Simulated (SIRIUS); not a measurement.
# RaF2 (Fm-3m) in SIRIUS: convergence with wave cutoff

Aim: find how far wave cutoff must go before the results for RaF2 settle, at PBE. This setting moves, with any that are tied to it; all else stays.

Program: SIRIUS 7.12.0. These are calculated values, not measurements. Logs are shortened: lines on timing, memory, paths and dates and some standing lists are left out, and cuts for length are marked. The log counts tension as positive stress, the text compression.

**1. The crystal as given**

Symmetry: Fm-3m, No. 225, cubic system. The conventional cell has a = 6.368 Å, b = 6.368 Å, c = 6.368 Å, α = 90.00°, β = 90.00°, γ = 90.00°. Ra (site symmetry m-3m) has 8 F at 2.76 Å as nearest neighbours. Around F (site symmetry -43m) lie 4 Ra at 2.76 Å.

**2. With wave cutoff 287.9 eV**

The input, sirius.json:

```json
{
  "control": {
    "processing_unit": "cpu",
    "verbosity": 2,
    "num_bands_to_print": 26,
    "print_forces": true,
    "print_stress": true
  },
  "parameters": {
    "electronic_structure_method": "pseudopotential",
    "xc_functionals": ["XC_GGA_X_PBE", "XC_GGA_C_PBE"],
    "gk_cutoff": 4.6,
    "pw_cutoff": 9.2,
    "ngridk": [6, 6, 6],
    "shiftk": [0, 0, 0],
    "smearing": "cold",
    "smearing_width": 0.0018374661,
    "num_bands": 26,
    "num_mag_dims": 0,
    "num_dft_iter": 100,
    "energy_tol": 1e-08,
    "density_tol": 1e-06
  },
  "iterative_solver": {
    "type": "davidson",
    "min_tolerance": 1e-10
  },
  "mixer": {
    "type": "anderson",
    "beta": 0.7,
    "max_history": 8
  },
  "settings": {
    "tol_ne": 1e-10,
    "pseudo_grid_cutoff": 6.5
  },
  "unit_cell": {
    "lattice_vectors": [
      [0.0, 6.016887980808, 6.016887980808],
      [6.016887980808, 0.0, 6.016887980808],
      [6.016887980808, 6.016887980808, 0.0]
    ],
    "atom_coordinate_units": "lattice",
    "atom_types": ["Ra", "F"],
    "atom_files": {
      "F": "F.json",
      "Ra": "Ra.json"
    },
    "atoms": {
      "Ra": [
        [0.0, 0.0, 0.0]
      ],
      "F": [
        [0.75, 0.75, 0.75],
        [0.25, 0.25, 0.25]
      ]
    }
  }
}
```

Potentials or basis: PseudoDojo 0.5 PBE standard (scalar relativistic) with in-house norm-conserving actinide files, PBE (scalar relativistic).

The run is started by

```sh
> upf_to_json F.upf
> upf_to_json Ra.upf
> OMP_NUM_THREADS=1 sirius.scf --input=sirius.json --output=out.json --task=0
```

Run time: 4.5 s. Hardware: 1 thread of AMD EPYC 9R45 (Zen 5), shared host; peak memory 0.19 GiB.

Results:

* Free energy: -5055.7912 eV
* Pressure: -798.9 GPa
* Band gap on the k mesh: 4.30 eV

**3. With wave cutoff 414.6 eV**

sirius.json: that of step 2 with these lines changed.

```diff
@@ -11,4 +11,4 @@
     "xc_functionals": ["XC_GGA_X_PBE", "XC_GGA_C_PBE"],
-    "gk_cutoff": 4.6,
-    "pw_cutoff": 9.2,
+    "gk_cutoff": 5.52,
+    "pw_cutoff": 11.04,
     "ngridk": [6, 6, 6],
```

Potentials or basis: PseudoDojo 0.5 PBE standard (scalar relativistic) with in-house norm-conserving actinide files, PBE (scalar relativistic).

The run is started by

```sh
> upf_to_json F.upf
> upf_to_json Ra.upf
> OMP_NUM_THREADS=1 sirius.scf --input=sirius.json --output=out.json --task=0
```

Wall time 6.2 s (1 thread of AMD EPYC 9R45 (Zen 5), shared host); peak memory 0.2 GiB.

Results:

| Quantity | Value |
| --- | --- |
| Free energy | -5168.9016 eV |
| Pressure | -253.8 GPa |
| Band gap on the k mesh | 5.19 eV |

**4. With wave cutoff 564.3 eV**

sirius.json: that of step 3 with these lines changed.

```diff
@@ -11,4 +11,4 @@
     "xc_functionals": ["XC_GGA_X_PBE", "XC_GGA_C_PBE"],
-    "gk_cutoff": 5.52,
-    "pw_cutoff": 11.04,
+    "gk_cutoff": 6.44,
+    "pw_cutoff": 12.88,
     "ngridk": [6, 6, 6],
```

The run is started by

```sh
> upf_to_json F.upf
> upf_to_json Ra.upf
> OMP_NUM_THREADS=1 sirius.scf --input=sirius.json --output=out.json --task=0
```

Wall time 13 s (1 thread of AMD EPYC 9R45 (Zen 5), shared host); peak memory 0.21 GiB.

Results:

```
Free energy            : -5195.5569 eV
Pressure               : -68.6 GPa
Band gap on the k mesh : 5.81 eV
```

**5. With wave cutoff 737 eV**

sirius.json: that of step 4 with these lines changed.

```diff
@@ -11,4 +11,4 @@
     "xc_functionals": ["XC_GGA_X_PBE", "XC_GGA_C_PBE"],
-    "gk_cutoff": 6.44,
-    "pw_cutoff": 12.88,
+    "gk_cutoff": 7.36,
+    "pw_cutoff": 14.72,
     "ngridk": [6, 6, 6],
```

The run is started by

```sh
> upf_to_json F.upf
> upf_to_json Ra.upf
> OMP_NUM_THREADS=1 sirius.scf --input=sirius.json --output=out.json --task=0
```

It took 23 s on 1 thread of AMD EPYC 9R45 (Zen 5), shared host; peak memory 0.26 GiB.

Results:

- Free energy: -5202.1087 eV
- Pressure: -15.9 GPa
- Band gap on the k mesh: 6.09 eV

**6. With wave cutoff 932.8 eV**

sirius.json: that of step 5 with these lines changed.

```diff
@@ -11,4 +11,4 @@
     "xc_functionals": ["XC_GGA_X_PBE", "XC_GGA_C_PBE"],
-    "gk_cutoff": 7.36,
-    "pw_cutoff": 14.72,
+    "gk_cutoff": 8.28,
+    "pw_cutoff": 16.56,
     "ngridk": [6, 6, 6],
```

Potentials or basis: PseudoDojo 0.5 PBE standard (scalar relativistic) with in-house norm-conserving actinide files, PBE (scalar relativistic).

The run is started by

```sh
> upf_to_json F.upf
> upf_to_json Ra.upf
> OMP_NUM_THREADS=1 sirius.scf --input=sirius.json --output=out.json --task=0
```

Wall time 26 s (1 thread of AMD EPYC 9R45 (Zen 5), shared host); peak memory 0.31 GiB.

Results (log left out):

- Free energy: -5203.1940 eV
- Pressure: 0.1 GPa
- Band gap on the k mesh: 6.11 eV

**7. With wave cutoff 1151.6 eV**

sirius.json: that of step 6 with these lines changed.

```diff
@@ -11,4 +11,4 @@
     "xc_functionals": ["XC_GGA_X_PBE", "XC_GGA_C_PBE"],
-    "gk_cutoff": 8.28,
-    "pw_cutoff": 16.56,
+    "gk_cutoff": 9.2,
+    "pw_cutoff": 18.4,
     "ngridk": [6, 6, 6],
```

The run is started by

```sh
> upf_to_json F.upf
> upf_to_json Ra.upf
> OMP_NUM_THREADS=1 sirius.scf --input=sirius.json --output=out.json --task=0
```

Wall time 44 s (1 thread of AMD EPYC 9R45 (Zen 5), shared host); peak memory 0.39 GiB.

Results (log left out):

```
Free energy            : -5203.2492 eV
Pressure               : 1.7 GPa
Band gap on the k mesh : 6.11 eV
```

**8. With wave cutoff 1523 eV**

sirius.json: that of step 7 with these lines changed.

```diff
@@ -11,4 +11,4 @@
     "xc_functionals": ["XC_GGA_X_PBE", "XC_GGA_C_PBE"],
-    "gk_cutoff": 9.2,
-    "pw_cutoff": 18.4,
+    "gk_cutoff": 10.58,
+    "pw_cutoff": 21.16,
     "ngridk": [6, 6, 6],
```

The run is started by

```sh
> upf_to_json F.upf
> upf_to_json Ra.upf
> OMP_NUM_THREADS=1 sirius.scf --input=sirius.json --output=out.json --task=0
```

Run time: 58 s. Hardware: 1 thread of AMD EPYC 9R45 (Zen 5), shared host; peak memory 0.56 GiB.

Results (log left out):

```yaml
Free_energy: -5203.2502 eV
Pressure: 1.7 GPa
Band_gap_on_the_k_mesh: 6.11 eV
```

**9. With wave cutoff 1946.2 eV**

sirius.json: that of step 8 with these lines changed.

```diff
@@ -11,4 +11,4 @@
     "xc_functionals": ["XC_GGA_X_PBE", "XC_GGA_C_PBE"],
-    "gk_cutoff": 10.58,
-    "pw_cutoff": 21.16,
+    "gk_cutoff": 11.96,
+    "pw_cutoff": 23.92,
     "ngridk": [6, 6, 6],
```

Potentials or basis: PseudoDojo 0.5 PBE standard (scalar relativistic) with in-house norm-conserving actinide files, PBE (scalar relativistic).

The run is started by

```sh
> upf_to_json F.upf
> upf_to_json Ra.upf
> OMP_NUM_THREADS=1 sirius.scf --input=sirius.json --output=out.json --task=0
```

What it wrote:

```text
[... set-up lines left out ...]
[find] | SCF iteration   1 out of 100|
[find] +------------------------------+
[diagonalize] iterative solver tolerance (occupied, empty): 0.005 0.005
[diagonalize] average number of iterations: 2.3125
[... band energies of this cycle ...]
[find_efermi_generic] Newton iteration converged after 0 steps
[find] Charges and magnetic moments
[find] --------------------------------------------------------------------------------
[find] total charge          : 34.000000
[find] Energy
[find] --------------------------------------------------------------------------------
[find] valence_eval_sum               :     -20.68424444
[find] <rho|V^{XC}>                   :     -28.93801741
[find] <rho|E^{XC}>                   :     -30.33312441
[find] <mag|B^{XC}>                   :       0.00000000
[find] <rho|V^{H}>                    :     100.68793621
[find] one-electron contribution      :     -92.43416324 (Ha),    -184.86832648 (Ry)
[find] hartree contribution           :      50.34396810
[find] xc contribution                :     -30.33312441
[find] ewald contribution             :    -117.96543695
[find] PAW contribution               :       0.00000000
[find] smearing (-TS)                 :       0.00000000
[find] SCF correction                 :      -0.78232147
[find] Total energy                   :    -191.17107796 (Ha),    -382.34215593 (Ry)
[find] Free energy (E-TS)             :    -191.17107796 (Ha),    -382.34215593 (Ry)
[find] band gap (eV)                  :       3.91082283
[find] Efermi                         :       0.29207075
[find] iteration : 1, RMS (target) : 4.2343e-01 (1.0000e-06) , energy difference (target) : -6.3315e-02 (1.0000e-08)
[find] | SCF iteration   2 out of 100|
[diagonalize] iterative solver tolerance (occupied, empty): 0.0025 0.0025
[diagonalize] average number of iterations: 1.4375
[find_efermi_generic] Newton iteration converged after 0 steps
[... levels, occupations and energy terms ...]
[find] Total energy                   :    -191.21355854 (Ha),    -382.42711708 (Ry)
[find] Free energy (E-TS)             :    -191.21355854 (Ha),    -382.42711708 (Ry)
[find] band gap (eV)                  :       5.80200602
[find] Efermi                         :       0.30253954
[find] iteration : 2, RMS (target) : 7.7874e-02 (1.0000e-06) , energy difference (target) : -4.2481e-02 (1.0000e-08)
[find] | SCF iteration   3 out of 100|
[diagonalize] iterative solver tolerance (occupied, empty): 0.00125 0.00125
[diagonalize] average number of iterations: 3.125
[find_efermi_generic] Newton iteration converged after 0 steps
[find] Total energy                   :    -191.21543495 (Ha),    -382.43086991 (Ry)
[find] Free energy (E-TS)             :    -191.21543495 (Ha),    -382.43086991 (Ry)
[find] band gap (eV)                  :       6.03243315
[find] Efermi                         :       0.31386276
[find] iteration : 3, RMS (target) : 2.8228e-02 (1.0000e-06) , energy difference (target) : -1.8764e-03 (1.0000e-08)
[find] | SCF iteration   4 out of 100|
[diagonalize] iterative solver tolerance (occupied, empty): 0.000625 0.000625
[diagonalize] average number of iterations: 6.0625
[... 180 lines left out ...]
[find_efermi_generic] Newton iteration converged after 0 steps
[find] Total energy                   :    -191.21594547 (Ha),    -382.43189093 (Ry)
[find] Free energy (E-TS)             :    -191.21594547 (Ha),    -382.43189093 (Ry)
[... 30 lines left out ...]
[diagonalize] ik:   15   -1.965750   -1.965748   -1.965704   -1.965701   -1.965700   -0.716413   -0.515171   -0.512307   -0.064062   -0.057646   -0.045945    0.138733    0.173468    0.175171    0.176241    0.178547    0.180983    0.462927    0.550353    0.575550    0.596747    0.660106    0.660256    0.673746    0.677662    0.704336
[find_efermi_generic] Newton iteration converged after 0 steps
[find] Charges and magnetic moments
[find] --------------------------------------------------------------------------------
[find] total charge          : 34.000000
[find] Energy
[find] --------------------------------------------------------------------------------
[find] valence_eval_sum               :     -21.45074454
[find] <rho|V^{XC}>                   :     -28.93139482
[find] <rho|E^{XC}>                   :     -30.32419929
[find] <mag|B^{XC}>                   :       0.00000000
[find] <rho|V^{H}>                    :     100.81391877
[find] one-electron contribution      :     -93.33326848 (Ha),    -186.66653697 (Ry)
[find] hartree contribution           :      50.40695939
[find] xc contribution                :     -30.32419929
[find] ewald contribution             :    -117.96543695
[find] PAW contribution               :       0.00000000
[find] smearing (-TS)                 :      -0.00000000
[find] SCF correction                 :      -0.00000013
[find] Total energy                   :    -191.21594547 (Ha),    -382.43189093 (Ry)
[find] Free energy (E-TS)             :    -191.21594547 (Ha),    -382.43189093 (Ry)
[find] band gap (eV)                  :       6.11258553
[find] Efermi                         :       0.37270084
[find] iteration : 26, RMS (target) : 1.7231e-07 (1.0000e-06) , energy difference (target) : -5.5735e-11 (1.0000e-08)
[find] bands are converged : true
[find] iterative solver converged : true
[find] converged after 27 SCF iterations!
[find] Charges and magnetic moments
[find] --------------------------------------------------------------------------------
[find] total charge          : 34.000000
[find] Energy
[find] --------------------------------------------------------------------------------
[find] valence_eval_sum               :     -21.45074454
[find] <rho|V^{XC}>                   :     -28.93139482
[find] <rho|E^{XC}>                   :     -30.32419929
[find] <mag|B^{XC}>                   :       0.00000000
[find] <rho|V^{H}>                    :     100.81391877
[find] one-electron contribution      :     -93.33326848 (Ha),    -186.66653697 (Ry)
[find] hartree contribution           :      50.40695939
[find] xc contribution                :     -30.32419929
[find] ewald contribution             :    -117.96543695
[find] PAW contribution               :       0.00000000
[find] smearing (-TS)                 :      -0.00000000
[find] SCF correction                 :      -0.00000013
[find] Total energy                   :    -191.21594547 (Ha),    -382.43189093 (Ry)
[find] Free energy (E-TS)             :    -191.21594547 (Ha),    -382.43189093 (Ry)
[find] band gap (eV)                  :       6.11258553
[find] Efermi                         :       0.37270084
[ground_state] === stress tensor components [kbar] ===
[ground_state] === stress_kin ===
[ground_state] -37568.653614    0.000000   -0.000000
[ground_state]     0.000000-37568.653614   -0.000000
[ground_state]    -0.000000   -0.000000-37568.653614
[ground_state] === stress_har ===
[ground_state] -11347.000604    0.000000   -0.000000
[ground_state]     0.000000-11347.000604    0.000000
[ground_state]    -0.000000    0.000000-11347.000604
[ground_state] === stress_ewald ===
[ground_state] 26554.942028    0.000000    0.000000
[ground_state]     0.00000026554.942028    0.000000
[ground_state]     0.000000    0.00000026554.942028
[ground_state] === stress_vloc ===
[ground_state]  2547.313269    0.000000    0.000000
[ground_state]     0.000000 2547.313269   -0.000000
[ground_state]     0.000000   -0.000000 2547.313269
[ground_state] === stress_xc ===
[ground_state]  -689.083654    0.000000    0.000000
[ground_state]     0.000000 -689.083654    0.000000
[ground_state]     0.000000    0.000000 -689.083654
[ground_state] === stress_core ===
[ground_state]  6482.013264    0.000000    0.000000
[ground_state]     0.000000 6482.013264    0.000000
[ground_state]     0.000000    0.000000 6482.013264
[ground_state] === stress_nonloc ===
[ground_state] 14003.153821    0.000000    0.000000
[ground_state]     0.00000014003.153821   -0.000000
[ground_state]     0.000000   -0.00000014003.153821
[ground_state] === stress_us_nl ===
[ground_state] 14003.153821    0.000000    0.000000
[ground_state]     0.00000014003.153821   -0.000000
[ground_state]     0.000000   -0.00000014003.153821
[ground_state] === stress_total ===
[ground_state]   -17.315491    0.000000    0.000000
[ground_state]     0.000000  -17.315491   -0.000000
[ground_state]     0.000000   -0.000000  -17.315491
[ground_state] ==== total Forces in Ha/bohr =====
[ground_state] atom:    0, force:       0.0000000      0.0000000      0.0000000
[ground_state] atom:    1, force:       0.0000000     -0.0000000     -0.0000000
[ground_state] atom:    2, force:      -0.0000000     -0.0000000     -0.0000000
[ground_state] ==== ultrasoft contribution from Qij =====
[ground_state] atom:    0, force:       0.0000000      0.0000000      0.0000000
[ground_state] atom:    1, force:       0.0000000      0.0000000      0.0000000
[ground_state] atom:    2, force:       0.0000000      0.0000000      0.0000000
[ground_state] ==== non-local contribution from Beta-projector =====
[ground_state] atom:    0, force:       0.0000000      0.0000000      0.0000000
[ground_state] atom:    1, force:       0.0000000     -0.0000000     -0.0000000
[ground_state] atom:    2, force:      -0.0000000     -0.0000000     -0.0000000
[ground_state] ==== contribution from local potential =====
[ground_state] atom:    0, force:       0.0000000      0.0000000      0.0000000
[ground_state] atom:    1, force:      -0.0000000      0.0000000      0.0000000
[ground_state] atom:    2, force:       0.0000000     -0.0000000     -0.0000000
[ground_state] ==== contribution from core density =====
[ground_state] atom:    0, force:       0.0000000      0.0000000      0.0000000
[ground_state] atom:    1, force:       0.0000000      0.0000000      0.0000000
[ground_state] atom:    2, force:      -0.0000000     -0.0000000     -0.0000000
[ground_state] ==== Ewald forces from ions =====
[ground_state] atom:    0, force:       0.0000000      0.0000000      0.0000000
[ground_state] atom:    1, force:       0.0000000      0.0000000      0.0000000
[ground_state] atom:    2, force:       0.0000000      0.0000000      0.0000000
[~DFT_ground_state] local op. applied: 23788
[~DFT_ground_state] evp. work count: 3581.5
[~DFT_ground_state] number of iterative solver steps: 1756
```

Wall time 84 s (1 thread of AMD EPYC 9R45 (Zen 5), shared host); peak memory 0.78 GiB.

Results:

| Quantity | Value |
| --- | --- |
| Free energy | -5203.2509 eV |
| Pressure | 1.7 GPa |
| Band gap on the k mesh | 6.11 eV |

**10. The series at a glance**

```csv
wave cutoff,energy less the tightest run (meV/atom),pressure (GPa),gap on the mesh (eV),SCF cycles,CPU time (s),peak memory (GiB)
287.9 eV,49153.24,-798.86,4.303,13,4.5,0.19
414.6 eV,11449.78,-253.79,5.195,23,6.2,0.2
564.3 eV,2564.67,-68.57,5.805,23,13,0.21
737 eV,380.73,-15.89,6.090,28,23,0.26
932.8 eV,18.99,0.09,6.113,27,26,0.31
1151.6 eV,0.58,1.73,6.113,26,44,0.39
1523 eV,0.25,1.73,6.113,28,58,0.56
1946.2 eV,0.00,1.73,6.113,27,84,0.78
```

Against the tightest run, the energy stays within 1 meV/atom from 1151.6 eV on; the pressure stays within 0.1 GPa from 1151.6 eV on; the gap on the mesh stays within 0.01 eV from 932.8 eV on. The tightest run that finished is the yardstick and may itself not be fully converged.

Caveats: spin-orbit coupling is left out, which moves the levels of the heavy elements.
